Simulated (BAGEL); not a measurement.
# CH3FGeO (SMILES C[O][Ge][F]): a chain of runs

Wanted: the energy (HF/def2-SVP), then a single-point energy (NEVPT2(2,2)/def2-SVP) of CH3FGeO. 

The calculation is run with BAGEL 1.2.2.

2 further runs of the same task are left out: 2 set aside as unsound or not needed.

### Step 1. The molecule

CH3FGeO has 7 atoms, charge 0, and is taken as a singlet. As SMILES, `C[O][Ge][F]`. The C1–H7 distance was set to 3.061 Å, away from the relaxed value. At this shape a bond of the SMILES string is far longer than usual.

Bond lengths: C1–O2 1.413 Å, O2–Ge3 1.764 Å, Ge3–F4 1.768 Å, C1–H5 1.092 Å, C1–H6 1.093 Å. Angles: C1–O2–Ge3 128.6°, O2–Ge3–F4 99.1°, O2–C1–H5 112.1°, O2–C1–H6 109.1°, H5–C1–H6 109.1°.

### Step 2. A single-point energy at HF/def2-SVP (density fitting with svp-jkfit) (run 1)

File job.json:

```json
{ "bagel": [

{
  "title": "molecule",
  "basis": "svp",
  "df_basis": "svp-jkfit",
  "angstrom": "true",
  "geometry": [
    { "atom": "C", "xyz": [       1.284204,      -0.043095,       1.016254 ] },
    { "atom": "O", "xyz": [       2.201404,       0.089605,      -0.050546 ] },
    { "atom": "Ge", "xyz": [       3.230704,      -1.145295,      -0.777046 ] },
    { "atom": "F", "xyz": [       2.756404,      -2.525195,       0.221154 ] },
    { "atom": "H", "xyz": [       1.240504,      -1.066795,       1.395154 ] },
    { "atom": "H", "xyz": [       1.581004,       0.626505,       1.827954 ] },
    { "atom": "H", "xyz": [      -1.498700,       0.788500,       0.049700 ] }
  ]
},

{
  "title": "hf"
},

{
  "title": "print",
  "file": "orbitals.molden",
  "orbitals": "true"
}

]}
```

Launch:

```console
$ BAGEL_NUM_THREADS=1 BAGEL job.json > job.out
```

Log:

```text
* using 1 threads per process

  ===============================================================
  ===============================================================

  *** Geometry ***

  { "atom" : "C", "xyz" : [      2.426794,     -0.081438,      1.920442 ] },
  { "atom" : "O", "xyz" : [      4.160051,      0.169329,     -0.095518 ] },
  { "atom" : "Ge", "xyz" : [      6.105146,     -2.164294,     -1.468404 ] },
  { "atom" : "F", "xyz" : [      5.208849,     -4.771927,      0.417920 ] },
  { "atom" : "H", "xyz" : [      2.344213,     -2.015950,      2.636459 ] },
  { "atom" : "H", "xyz" : [      2.987665,      1.183923,      3.454332 ] },
  { "atom" : "H", "xyz" : [     -2.832133,      1.490049,      0.093919 ] },

  Number of auxiliary basis functions:      549

  Since a DF basis is specified, we compute 2- and 3-index integrals:
    o Being stored without compression. Storage requirement is 0.035 GB

  Number of basis functions:       89
  Number of electrons      :       58

    * METHOD: MOLECULE                             0.32

  *** RHF ***

  === Nuclear Repulsion ===
   270.7123097314

      * DIIS with orbital gradients will be used.

  === RHF iteration (svp) ===
      0      -2288.31866534          0.01989556           0.10
      1      -2288.41703184          0.01901979           0.10
      2      -2288.62850265          0.00183804           0.10
      3      -2288.63162116          0.00126461           0.10
      4      -2288.63275303          0.00020145           0.10
      5      -2288.63282976          0.00010392           0.10
      6      -2288.63283956          0.00004585           0.10
      7      -2288.63284214          0.00001620           0.10
      8      -2288.63284239          0.00000803           0.10
      9      -2288.63284244          0.00000331           0.10
     10      -2288.63284246          0.00000183           0.10
     11      -2288.63284246          0.00000053           0.10
     12      -2288.63284246          0.00000035           0.10
     13      -2288.63284246          0.00000013           0.10
     14      -2288.63284246          0.00000005           0.10
     15      -2288.63284246          0.00000003           0.10
     16      -2288.63284246          0.00000001           0.10
     17      -2288.63284246          0.00000000           0.10
    * SCF iteration converged.

    * Permanent dipole moment:
           (   -1.879164,     0.345744,    -0.176160) a.u.

    * METHOD: HF                                   2.03

    * METHOD: PRINT                                0.02

  ===============================================================
```

Run time: 2.5 s. Hardware: 1 thread of Arm Neoverse V1, shared host; peak memory 0.15 GiB.

### Step 3. The energy at NEVPT2(2,2)/def2-SVP (density fitting with svp-jkfit) (run 2)

File input.json:

```json
{ "bagel": [

{
  "title": "molecule",
  "basis": "svp",
  "df_basis": "svp-jkfit",
  "angstrom": true,
  "geometry": [
    { "atom": "C", "xyz": [    1.284204,   -0.043095,    1.016254 ] },
    { "atom": "O", "xyz": [    2.201404,    0.089605,   -0.050546 ] },
    { "atom": "Ge", "xyz": [    3.230704,   -1.145295,   -0.777046 ] },
    { "atom": "F", "xyz": [    2.756404,   -2.525195,    0.221154 ] },
    { "atom": "H", "xyz": [    1.240504,   -1.066795,    1.395154 ] },
    { "atom": "H", "xyz": [    1.581004,    0.626505,    1.827954 ] },
    { "atom": "H", "xyz": [   -1.498700,    0.788500,    0.049700 ] }
  ]
},
{
  "title": "hf"
},
{
  "title": "nevpt2",
  "nstate": 1,
  "nact": 2,
  "nclosed": 28,
  "active": [29, 30],
  "maxiter": 200,
  "natocc": true,
  "ncore": 12
},
{
  "title": "print",
  "file": "orbitals.molden",
  "orbitals": true
}

]}
```

Launch:

```console
$ BAGEL_NUM_THREADS=1 BAGEL input.json > input.out
```

Log:

```text
* using 1 threads per process

  ===============================================================
  ===============================================================

  *** Geometry ***

  { "atom" : "C", "xyz" : [      2.426794,     -0.081438,      1.920442 ] },
  { "atom" : "O", "xyz" : [      4.160051,      0.169329,     -0.095518 ] },
  { "atom" : "Ge", "xyz" : [      6.105146,     -2.164294,     -1.468404 ] },
  { "atom" : "F", "xyz" : [      5.208849,     -4.771927,      0.417920 ] },
  { "atom" : "H", "xyz" : [      2.344213,     -2.015950,      2.636459 ] },
  { "atom" : "H", "xyz" : [      2.987665,      1.183923,      3.454332 ] },
  { "atom" : "H", "xyz" : [     -2.832133,      1.490049,      0.093919 ] },

  Number of auxiliary basis functions:      549

  Since a DF basis is specified, we compute 2- and 3-index integrals:
    o Being stored without compression. Storage requirement is 0.035 GB

  Number of basis functions:       89
  Number of electrons      :       58

    * METHOD: MOLECULE                             0.32

  *** RHF ***

  === Nuclear Repulsion ===
   270.7123097314

      * DIIS with orbital gradients will be used.

  === RHF iteration (svp) ===
      0      -2288.31866534          0.01989556           0.10
      1      -2288.41703184          0.01901979           0.10
      2      -2288.62850265          0.00183804           0.10
      3      -2288.63162116          0.00126461           0.10
      4      -2288.63275303          0.00020145           0.10
      5      -2288.63282976          0.00010392           0.10
      6      -2288.63283956          0.00004585           0.10
      7      -2288.63284214          0.00001620           0.10
      8      -2288.63284239          0.00000803           0.10
      9      -2288.63284244          0.00000331           0.10
     10      -2288.63284246          0.00000183           0.10
     11      -2288.63284246          0.00000053           0.10
     12      -2288.63284246          0.00000035           0.10
     13      -2288.63284246          0.00000013           0.10
     14      -2288.63284246          0.00000005           0.10
     15      -2288.63284246          0.00000003           0.10
     16      -2288.63284246          0.00000001           0.10
     17      -2288.63284246          0.00000000           0.10
    * SCF iteration converged.

    * Permanent dipole moment:
           (   -1.879164,     0.345744,    -0.176160) a.u.

    * METHOD: HF                                   2.02

    * freezing 12 orbitals
  ---------------------------
      CASSCF calculation
  ---------------------------

    ==== Active orbitals : =====
         Orbital 29
         Orbital 30
    ============================

    * nstate   :      1
    * nclosed  :     28
    * nact     :      2
    * nvirt    :     59
  === CASSCF iteration (svp) ===

    * Using the second-order algorithm

      0  0     -2288.71403903     6.58e-03      0.03

      1  0     -2288.75799242     1.48e-03      0.56

      2  0     -2288.75948505     2.09e-04      0.54

      3  0     -2288.75951069     4.80e-05      0.52

      4  0     -2288.75951196     1.11e-05      0.51

      5  0     -2288.75951203     2.56e-06      0.52

      6  0     -2288.75951203     5.92e-07      0.50

      7  0     -2288.75951203     1.37e-07      0.50

      8  0     -2288.75951203     3.16e-08      0.46

      9  0     -2288.75951203     7.32e-09      0.41

    * Second-order optimization converged. *

     guess   0:   closed 1.                   open ..

  === FCI iteration ===

      0  0     -2288.60517669     1.03e-01      0.00
      1  0     -2288.75500528     2.09e-02      0.00
      2  0 *   -2288.75951203     3.37e-16      0.00

     * ci vector, state   0, <S^2> = 0.0000
       2.     0.7973892617
       .2    -0.6034652976

  === DF-NEVPT2 calculation ===

    * 3-index integral transformation done
    * assembly done

      NEVPT2 correlation energy:   -0.6958348161      0.25

          (+0)     -0.6470580833
          (+0)'    -0.0060461947
          (+1)     -0.0131649796
          (+1)'    -0.0000000000
          (+2)     -0.0000666058
          (-1)     -0.0293412855
          (-1)'     0.0000000000
          (-2)     -0.0001576672

      NEVPT2 total energy:       -2289.4553468460

    * METHOD: NEVPT2                               5.19

    * METHOD: PRINT                                0.02

  ===============================================================
```

It took 7.8 s on 1 thread of Arm Neoverse V1, shared host; peak memory 0.15 GiB.

### Step 4. What came out

| quantity | value |
| --- | --- |
| run 1, HF/def2-SVP: total energy | -2288.63284 Eh |
| run 1, HF/def2-SVP: dipole moment | 4.88 D |
| run 1, HF/def2-SVP: HOMO energy | -7.39 eV |
| run 1, HF/def2-SVP: LUMO energy | -0.98 eV |
| run 1, HF/def2-SVP: HOMO–LUMO gap | 6.42 eV |
| run 2, NEVPT2(2,2)/def2-SVP: total energy | -2289.45535 Eh |

What this shows: One bond (run 1, HF/def2-SVP) is far stretched, which a spin-restricted single reference describes badly; a broken-symmetry solution may lie lower.
